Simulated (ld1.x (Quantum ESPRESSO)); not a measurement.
# Pseudopotential generation for Fr: RRKJ, PBE

Do these settings give a usable potential? It is generated, then checked for transferability, scattering, ghosts and hardness.

Method: ld1.x (Quantum ESPRESSO) 7.5, PBE, scalar-relativistic.

**1. Settings**

Typed settings, in words:

```
element                        : francium (Fr, Z = 87)
type                           : norm-conserving RRKJ (Kleinman–Bylander form)
frozen core                    : [Xe] 4f14 5d10
valence charge                 : 9
reference configuration        : 6s2 6p6 7s1 7p0
partial waves                  : 6s (bound): rc 2.25 bohr; 6d channel at 0.2 Ry: rc 3.40 bohr; 6p (bound): rc 3.35 bohr
occupied shells without a wave : 7s
local potential                : the p channel
core correction                : not asked for
```

The outer shells as boxes (Hund's rule for the drawing; the calculation is spin-unpolarised):

```
[Xe] core
4f [↑↓][↑↓][↑↓][↑↓][↑↓][↑↓][↑↓]
5d [↑↓][↑↓][↑↓][↑↓][↑↓]
6s [↑↓]
6p [↑↓][↑↓][↑↓]
7s [↑ ]
7p [  ][  ][  ]
```

The nodes and maxima of the atom's own shells, from an earlier all-electron run, set the scale for the radii.

All-electron outer shells of the reference configuration (PBE, scalar-relativistic, ld1.x):

```json
{"shell": "5d", "level (eV)": "-57.62", "outermost node (bohr)": "0.47", "outermost maximum (bohr)": "0.90"}
{"shell": "6s", "level (eV)": "-28.45", "outermost node (bohr)": "0.88", "outermost maximum (bohr)": "1.58"}
{"shell": "6p", "level (eV)": "-12.21", "outermost node (bohr)": "1.01", "outermost maximum (bohr)": "1.93"}
{"shell": "7s", "level (eV)": "-2.17", "outermost node (bohr)": "2.12", "outermost maximum (bohr)": "4.58"}
{"shell": "7p", "level (eV)": "-0.61", "outermost node (bohr)": "2.81", "outermost maximum (bohr)": "7.00"}
{"shell": "6d", "level (eV)": "-0.22", "outermost node (bohr)": "1.29", "outermost maximum (bohr)": "4.81"}
```

**2. The generation run**

Fr.in

```
 &input
   title='Fr', zed=87., rel=1, dft='PBE', iswitch=3,
   config='[Rn] 6d-2 7s1 7p0',
   nld=3, rlderiv=3.70, eminld=-4.0, emaxld=5.0, deld=0.02
 /
 &inputp
   pseudotype=2, tm=.false., rho0=0.02, lloc=1,
   nlcc=.false.,
   file_pseudopw='Fr.UPF', file_wfcaegen='ae.wfc', file_wfcncgen='nc.wfc', file_beta='beta', file_chi='chi'
 /
3
6S  1  0   2.00   0.00  2.25  2.25  0.0
6D  3  2  -2.00   0.20  3.40  3.40  0.0
6P  2  1   6.00   0.00  3.35  3.35  0.0
 &test
   configts(1)='6s2 6p6 7s1 7p0'
 /
```

The run is started by

```sh
$ ld1.x < Fr.in > Fr.out
```

Output in Fr.out (without the banner and most projector matrices):

```text
     Program LD1 v.7.5
     --------------------------- All-electron run ----------------------------

     Fr
     scalar relativistic calculation

     atomic number is 87.00
     dft =PBE   lsd =0 sic =0 latt =0  beta=0.20 tr2=1.0E-14
     Exchange-correlation= PBE
                           (   1   4   3   4   0   0   0)
     mesh =1287 r(mesh) = 100.39294 a.u. xmin = -7.00 dx = 0.01250
     1 Ry =  13.60569312 eV, c = 137.03599908

     n l     nl                  e(Ry)          e(Ha)          e(eV)
     1 0     1S 1( 2.00)     -7454.2557     -3727.1278   -101420.3152
     2 0     2S 1( 2.00)     -1363.6448      -681.8224    -18553.3321
     2 1     2P 1( 6.00)     -1152.1225      -576.0612    -15675.4247
     3 0     3S 1( 2.00)      -336.3703      -168.1851     -4576.5508
     3 1     3P 1( 6.00)      -276.7859      -138.3930     -3765.8646
     4 0     4S 1( 2.00)       -81.3830       -40.6915     -1107.2723
     4 1     4P 1( 6.00)       -61.8903       -30.9452      -842.0611
     3 2     3D 1(10.00)      -220.7715      -110.3858     -3003.7498
     5 0     5S 1( 2.00)       -16.3009        -8.1504      -221.7846
     5 1     5P 1( 6.00)       -10.5502        -5.2751      -143.5433
     4 2     4D 1(10.00)       -40.8189       -20.4095      -555.3701
     6 0     6S 1( 2.00)        -2.0914        -1.0457       -28.4553
     5 2     5D 1(10.00)        -4.2350        -2.1175       -57.6198
     4 3     4F 1(14.00)       -17.9464        -8.9732      -244.1736
     6 1     6P 1( 6.00)        -0.8972        -0.4486       -12.2075
     7 0     7S 1( 1.00)        -0.1594        -0.0797        -2.1693
     7 1     7P 1( 0.00)        -0.0445        -0.0223        -0.6055

     final scf error:  1.7E-15 reached in  26 iterations

     Etot =  -48517.208602 Ry,  -24258.604301 Ha, -660110.251427 eV

     Ekin =   55907.774861 Ry,   27953.887430 Ha,  760664.027947 eV
     Encl = -121919.753412 Ry,  -60959.876706 Ha,-1658802.750551 eV
     Eh   =   18350.519882 Ry,    9175.259941 Ha,  249671.542161 eV
     Exc  =    -855.749933 Ry,    -427.874967 Ha,  -11643.070984 eV

     normalization and overlap integrals

     s(1S/1S) =  1.000000  <r> =   0.0148  <r2> =    0.0003  r(max) =   0.0090
     s(2S/2S) =  1.000000  <r> =   0.0622  <r2> =    0.0046  r(max) =   0.0528
     s(2P/2P) =  1.000000  <r> =   0.0572  <r2> =    0.0040  r(max) =   0.0443
     s(3S/3S) =  1.000000  <r> =   0.1604  <r2> =    0.0295  r(max) =   0.1491
     s(3P/3P) =  1.000000  <r> =   0.1635  <r2> =    0.0310  r(max) =   0.1491
     s(4S/4S) =  1.000000  <r> =   0.3501  <r2> =    0.1382  r(max) =   0.3317
     s(4P/4P) =  1.000000  <r> =   0.3751  <r2> =    0.1597  r(max) =   0.3531
     s(3D/3D) =  1.000000  <r> =   0.1484  <r2> =    0.0258  r(max) =   0.1220
     s(5S/5S) =  1.000000  <r> =   0.7497  <r2> =    0.6284  r(max) =   0.7023
     s(5P/5P) =  1.000000  <r> =   0.8475  <r2> =    0.8070  r(max) =   0.7859
     s(4D/4D) =  1.000000  <r> =   0.3914  <r2> =    0.1764  r(max) =   0.3576
     s(6S/6S) =  1.000000  <r> =   1.7622  <r2> =    3.4830  r(max) =   1.5826
     s(5D/5D) =  1.000000  <r> =   1.0341  <r2> =    1.2213  r(max) =   0.9018
     s(4F/4F) =  1.000000  <r> =   0.3972  <r2> =    0.1863  r(max) =   0.3156
     s(6P/6P) =  1.000000  <r> =   2.2592  <r2> =    5.7989  r(max) =   1.9330
     s(7S/7S) =  1.000000  <r> =   5.5138  <r2> =   34.7146  r(max) =   4.5795
     s(7P/7P) =  1.000000  <r> =   8.5605  <r2> =   84.0923  r(max) =   7.0048

     ------------------------ End of All-electron run ------------------------

     --------------------- Generating NC pseudopotential ---------------------

      Generating local pot.: lloc=1, matching radius rcloc =   3.3500

      Wfc   6S  rcut= 2.246  Estimated cut-off energy=       10.25 Ry
      Using 4 Bessel functions for this wfc, rho(0) = 0.020
      This function has    0 nodes for 0 < r <    2.246

      Wfc   6D  rcut= 3.435  Estimated cut-off energy=       19.72 Ry
      This function has    0 nodes for 0 < r <    3.435

     ------------------- End of pseudopotential generation -------------------

     [... the all-electron block is printed once more ...]


     Computing logarithmic derivative in   3.67981
     Message from routine compute phi:
     negative determinant

      ld=  -0.061123 f2ae -0.060387 faenor  0.448089

       Warning: n=1, l=0 expected 0 nodes, found 1
       Setting wfc to zero for this iteration
       (This warning will only be printed once per wavefunction)

       Warning: n=3, l=1 expected 1 nodes, found 0
       Setting wfc to zero for this iteration
       (This warning will only be printed once per wavefunction)

     Computing logarithmic derivative in   3.67981
     Computing the partial wave expansion
     R is outside the sphere for l=    0 j= 0.00
       no projector for channel:   1
     R is outside the sphere for l=    2 j= 0.00

     ---------------------- Testing the pseudopotential ----------------------

     Fr
     scalar relativistic calculation

     atomic number is 87.00   valence charge is  9.00
     dft =PBE   lsd =0 sic =0 latt =0  beta=0.20 tr2=1.0E-14
     mesh =1287 r(mesh) = 100.39294 xmin = -7.00 dx = 0.01250

     n l     nl             e AE (Ry)        e PS (Ry)    De AE-PS (Ry)
     1 0     6S   1( 2.00)       -2.09143       -2.08467       -0.00675  !
     2 1     6P   1( 6.00)       -0.89723       -0.88908       -0.00815  !
     2 0     7S   1( 1.00)       -0.15944       -0.26553        0.10609  !
     3 1     7P   1( 0.00)       -0.04450       -0.04450        0.00000

     eps = 6.7E-15  iter = 19

     Etot =  -48517.208602 Ry,  -24258.604301 Ha, -660110.251427 eV
     Etotps =   -40.787605 Ry,     -20.393803 Ha,    -554.943641 eV

     Ekin =       9.710026 Ry,       4.855013 Ha,     132.111637 eV
     Encl =     -76.118057 Ry,     -38.059028 Ha,   -1035.638920 eV
     Ehrt =      32.847216 Ry,      16.423608 Ha,     446.909139 eV
     Ecxc =      -6.159967 Ry,      -3.079983 Ha,     -83.810616 eV
     Epseu=      -1.066824 Ry,      -0.533412 Ha,     -14.514882 eV

     ---------------------- End of pseudopotential test ----------------------
```

Wall time 4.7 s (1 thread, shared host). This counts the later configuration tests of the new file too.

All-electron and pseudo partial waves u(r) = r·R(r), from the program's wave files:

```
r (bohr)    6s AE   6s PS
   0.170  -0.0415  0.0606
   0.340   0.2036  0.1243
   0.510  -0.3832  0.1976
   0.680  -0.4338  0.2900
   0.850  -0.0772  0.4076
   1.020   0.3406  0.5460
   1.190   0.6541  0.6872
   1.360   0.8321  0.8037
   1.530   0.8976  0.8702
   1.700   0.8853  0.8750
   1.870   0.8256  0.8253
   2.040   0.7412  0.7420
   2.210   0.6476  0.6477
   2.380   0.5546  0.5546
   2.550   0.4677  0.4677
   2.720   0.3898  0.3898
   2.890   0.3219  0.3219
   3.060   0.2638  0.2638
   3.230   0.2149  0.2149
   3.400   0.1742  0.1742
   3.570   0.1407  0.1407
   3.740   0.1132  0.1132
   3.910   0.0909  0.0909
   4.080   0.0728  0.0728
   4.250   0.0582  0.0582
   4.420   0.0464  0.0464
```

**3. Configuration tests**

Fr.test.in

```
 &input
   title='Fr', zed=87., rel=1, dft='PBE', iswitch=2,
   config='[Rn] 6d-2 7s1 7p0'
 /
 &test
   file_pseudo='Fr.UPF', nconf=6,
   configts(1)='6s2 6p6 7s1 7p0',
   configts(2)='6s2 6p6 7s0 7p0',
   configts(3)='6s2 6p6 7s0.5 7p0',
   configts(4)='6s2 6p6 7s0 7p1',
   configts(5)='6s1 6p6 7s1 7p0',
   configts(6)='6s2 6p5 7s1 7p0'
 /
```

The run is started by

```sh
$ ld1.x < Fr.test.in > Fr.test.out
```

Fr.test.out, the pseudopotential blocks, each with the warnings that came before it:

```text
     BEWARE! Errors in PS-KS equations
     Warning: n=1, l=0 expected 0 nodes, found 1
     Warning: n=2, l=0 expected 1 nodes, found 2
     Warning: n=3, l=1 expected 1 nodes, found 0
     ---------------------- Testing the pseudopotential ----------------------

     Fr
     scalar relativistic calculation

     atomic number is 87.00   valence charge is  9.00
     dft =PBE   lsd =0 sic =0 latt =0  beta=0.20 tr2=1.0E-14
     mesh =1287 r(mesh) = 100.39294 xmin = -7.00 dx = 0.01250

     n l     nl             e AE (Ry)        e PS (Ry)    De AE-PS (Ry)
     1 0     6S   1( 2.00)       -2.09143       -2.66639        0.57497  !
     2 1     6P   1( 6.00)       -0.89723       -1.43272        0.53549  !
     2 0     7S   1( 1.00)       -0.15944       -0.15944        0.00000
     3 1     7P   1( 0.00)       -0.04450       -0.04450        0.00000

     eps = 2.5E-15  iter = 25

     Etot =  -48517.208602 Ry,  -24258.604301 Ha, -660110.251427 eV
     Etotps =   -40.453442 Ry,     -20.226721 Ha,    -550.397118 eV

     Ekin =       8.889522 Ry,       4.444761 Ha,     120.948109 eV
     Encl =     -70.733875 Ry,     -35.366938 Ha,    -962.383400 eV
     Ehrt =      28.075693 Ry,      14.037847 Ha,     381.989268 eV
     Ecxc =      -5.783034 Ry,      -2.891517 Ha,     -78.682180 eV
     Epseu=      -0.901749 Ry,      -0.450874 Ha,     -12.268915 eV

     ---------------------- End of pseudopotential test ----------------------

     ---------------------- Testing the pseudopotential ----------------------

     Fr
     [...]
     n l     nl             e AE (Ry)        e PS (Ry)    De AE-PS (Ry)
     1 0     6S   1( 2.00)       -2.47981       -2.66639        0.18658  !
     2 1     6P   1( 6.00)       -1.27992       -1.43272        0.15281  !
     2 0     7S   1( 0.00)       -0.43689       -0.56795        0.13107  !
     3 1     7P   1( 0.00)       -0.24530       -0.24530        0.00000

     eps = 4.7E-15  iter = 19

     Etot =  -48516.911994 Ry,  -24258.455997 Ha, -660106.215867 eV
     Etotps =   -40.294000 Ry,     -20.147000 Ha,    -548.227801 eV
     dEtot_ae =       0.296608 Ry
     dEtot_ps =       0.159442 Ry,   Delta E=       0.137166 Ry

     [...]
     ---------------------- End of pseudopotential test ----------------------

     BEWARE! Errors in PS-KS equations
     ---------------------- Testing the pseudopotential ----------------------

     Fr
     [...]
     n l     nl             e AE (Ry)        e PS (Ry)    De AE-PS (Ry)
     1 0     6S   1( 2.00)       -2.27376       -2.66639        0.39263  !
     2 1     6P   1( 6.00)       -1.07753       -1.43272        0.35520  !
     2 0     7S   1( 0.50)       -0.29443       -0.29443        0.00000
     3 1     7P   1( 0.00)       -0.14746       -0.14746        0.00000

     eps = 7.8E-15  iter = 19

     Etot =  -48517.095869 Ry,  -24258.547934 Ha, -660108.717608 eV
     Etotps =   -40.441216 Ry,     -20.220608 Ha,    -550.230769 eV
     dEtot_ae =       0.112734 Ry
     dEtot_ps =       0.012226 Ry,   Delta E=       0.100507 Ry

     [...]
     ---------------------- End of pseudopotential test ----------------------

     BEWARE! Errors in PS-KS equations
     ---------------------- Testing the pseudopotential ----------------------

     Fr
     [...]
     n l     nl             e AE (Ry)        e PS (Ry)    De AE-PS (Ry)
     1 0     6S   1( 2.00)       -2.20047       -2.66639        0.46592  !
     2 1     6P   1( 6.00)       -1.00254       -1.43272        0.43018  !
     2 0     7S   1( 0.00)       -0.21564       -0.21564        0.00000
     3 1     7P   1( 1.00)       -0.09354       -0.09354        0.00000

     eps = 3.4E-15  iter = 25

     Etot =  -48517.090508 Ry,  -24258.545254 Ha, -660108.644678 eV
     Etotps =   -40.387537 Ry,     -20.193768 Ha,    -549.500432 eV
     dEtot_ae =       0.118094 Ry
     dEtot_ps =       0.065905 Ry,   Delta E=       0.052189 Ry

     [...]
     ---------------------- End of pseudopotential test ----------------------

     BEWARE! Errors in PS-KS equations
     ---------------------- Testing the pseudopotential ----------------------

     Fr
     [...]
     n l     nl             e AE (Ry)        e PS (Ry)    De AE-PS (Ry)
     1 0     6S   1( 1.00)       -2.82271       -3.48914        0.66643  !
     2 1     6P   1( 6.00)       -1.56130       -2.19360        0.63230  !
     2 0     7S   1( 1.00)       -0.55588       -0.55588        0.00000
     3 1     7P   1( 0.00)       -0.33784       -0.33784        0.00000

     eps = 7.8E-15  iter = 21

     Etot =  -48514.760527 Ry,  -24257.380264 Ha, -660076.943669 eV
     Etotps =   -37.776352 Ry,     -18.888176 Ha,    -513.973452 eV
     dEtot_ae =       2.448075 Ry
     dEtot_ps =       2.677090 Ry,   Delta E=      -0.229015 Ry

     [...]
     ---------------------- End of pseudopotential test ----------------------

     BEWARE! Errors in PS-KS equations
     ---------------------- Testing the pseudopotential ----------------------

     Fr
     [...]
     n l     nl             e AE (Ry)        e PS (Ry)    De AE-PS (Ry)
     1 0     6S   1( 2.00)       -2.75405       -3.42699        0.67294  !
     2 1     6P   1( 5.00)       -1.51155       -2.14374        0.63219  !
     2 0     7S   1( 1.00)       -0.54849       -0.54849        0.00000
     3 1     7P   1( 0.00)       -0.33523       -0.33523        0.00000

     eps = 4.3E-15  iter = 30

     Etot =  -48516.012322 Ry,  -24258.006161 Ha, -660093.975200 eV
     Etotps =   -39.058363 Ry,     -19.529181 Ha,    -531.416096 eV
     dEtot_ae =       1.196281 Ry
     dEtot_ps =       1.395079 Ry,   Delta E=      -0.198799 Ry

     [...]
     ---------------------- End of pseudopotential test ----------------------
```

5 tests gave no usable energy difference (6s2 6p6 7s0 7p0; 6s2 6p6 7s0.5 7p0; 6s2 6p6 7s0 7p1; 6s1 6p6 7s1 7p0; others).

**4. Does it scatter like the atom?**

Taken from the files of the generation run. The phase is arctan(r·u′/u) with u = r·R, unwrapped, with energies in Ry. A pole is an energy at which the radial function vanishes at the test radius. The pseudo phase is shifted by a multiple of π to meet the all-electron one at the reference energy. Levels narrower than the energy grid can be missing from the poles. The last column is the largest difference on the grid between −1 and +1 Ry.

| channel | radius (bohr) | reference (Ry) | poles AE | poles PS | window around the reference with phases within 0.05 rad (Ry) | largest difference near zero (rad) |
| --- | --- | --- | --- | --- | --- | --- |
| s | 3.68 | -2.09 | -2.05, 1.79 | -2.04, 0.11, 2.73 | not even at the reference energy | 1.757 |
| p | 3.68 | -0.90 | -0.71, 3.01 | -0.71, 2.36 | -0.9 to 0.3 | 0.546 |
| d | 3.68 | 0.20 | 0.92, 4.96 | 0.91, 4.27 | below 1.9 | 0.048 |

Phases (rad) along the scan:

```
E (Ry)    s AE    s PS    d AE    d PS
 -4.00   1.421   1.421   1.433   1.433
 -3.52   1.408   1.408   1.424   1.423
 -3.04   1.389   1.389   1.412   1.412
 -2.56   1.353   1.352   1.397   1.397
 -2.08  -1.452  -1.403   1.376   1.376
 -1.60  -1.778  -1.782   1.346   1.346
 -1.12  -1.849  -1.864   1.295   1.295
 -0.64  -1.971  -2.063   1.186   1.187
 -0.16  -2.350  -4.107   0.735   0.750
  0.32  -3.843  -4.899  -1.153  -1.137
  0.80  -4.465  -5.705  -1.532  -1.532
  1.28  -4.628  -7.431  -1.663  -1.672
  1.76  -4.708  -7.703  -1.784  -1.819
  2.24  -4.766  -7.798  -2.042  -2.287
  2.72  -4.823  -7.853  -3.412  -4.143
  3.20  -4.904  -7.896  -4.375  -4.529
  3.68  -5.078  -7.939  -4.561  -4.640
  4.16  -5.913  -7.990  -4.639  -4.701
  4.64  -7.377  -8.073  -4.687  -4.749
```

**5. Cutoff and ghost test in a Bessel basis**

A separate test, outside the generator: the pseudo-atom's Hamiltonian at the reference potential is diagonalised in spherical Bessel functions j_l(qr) that vanish at 20 bohr, with q² up to the cutoff.

All-electron valence levels (Ry): 6s -2.0914, 7s -0.1594, 6p -0.8972, 7p -0.0445. The lowest levels of each channel (Ry) by cutoff; the last column sums, over occupied levels, occupation times the distance from the level at 400 Ry. A positive value at high cutoff is not a bound level.

```
cutoff (Ry)     s #1     s #2     d #1     p #1     p #2    f #1  Σ f·Δε (mRy)
          8  -2.0161  -0.2482  -0.0080  -0.8932  -0.0371  0.0855         167.6
         10  -2.0488  -0.2567  -0.0081  -0.8933  -0.0371  0.0855          93.1
         15  -2.0754  -0.2627  -0.0082  -0.8938  -0.0372  0.0855          31.0
         18  -2.0761  -0.2629  -0.0082  -0.8938  -0.0372  0.0855          29.4
         25  -2.0816  -0.2646  -0.0082  -0.8938  -0.0372  0.0855          16.6
         30  -2.0864  -0.2662  -0.0082  -0.8938  -0.0372  0.0855           5.4
         35  -2.0883  -0.2669  -0.0082  -0.8938  -0.0372  0.0855           0.9
         40  -2.0886  -0.2670  -0.0082  -0.8938  -0.0372  0.0855           0.3
         45  -2.0886  -0.2670  -0.0082  -0.8938  -0.0372  0.0855           0.3
        400  -2.0887  -0.2670  -0.0082  -0.8938  -0.0372  0.0855           0.0
```

The sum stays within 10 mRy from 30 Ry and within 1 mRy from 35 Ry. The sum leaves out empty levels, which can need more. Ghost test: no level below the all-electron spectrum of its channel (s, d, p, f tested).

**6. Results**

| quantity | value |
| --- | --- |
| cutoffs for 10 and 1 mRy, occupied levels | 30 Ry and 35 Ry |
| bound ghosts | none found |
| largest miss of a reference level | 1443 meV (7s) |
| configuration tests | no usable energy difference |
| largest phase difference near zero energy, channels read | 1.757 rad |

What this shows: Already in the reference configuration the 7s level is off by 1443 meV; it has no partial wave or projector of its own. Of the tests 5 gave no usable energy difference, which is a warning in itself. It counts as soft on the atom at that tolerance, with 30 Ry needed at the looser tolerance. The Bessel-basis test finds no level below the valence levels. These are tests on the free atom; a crystal test is still owed.
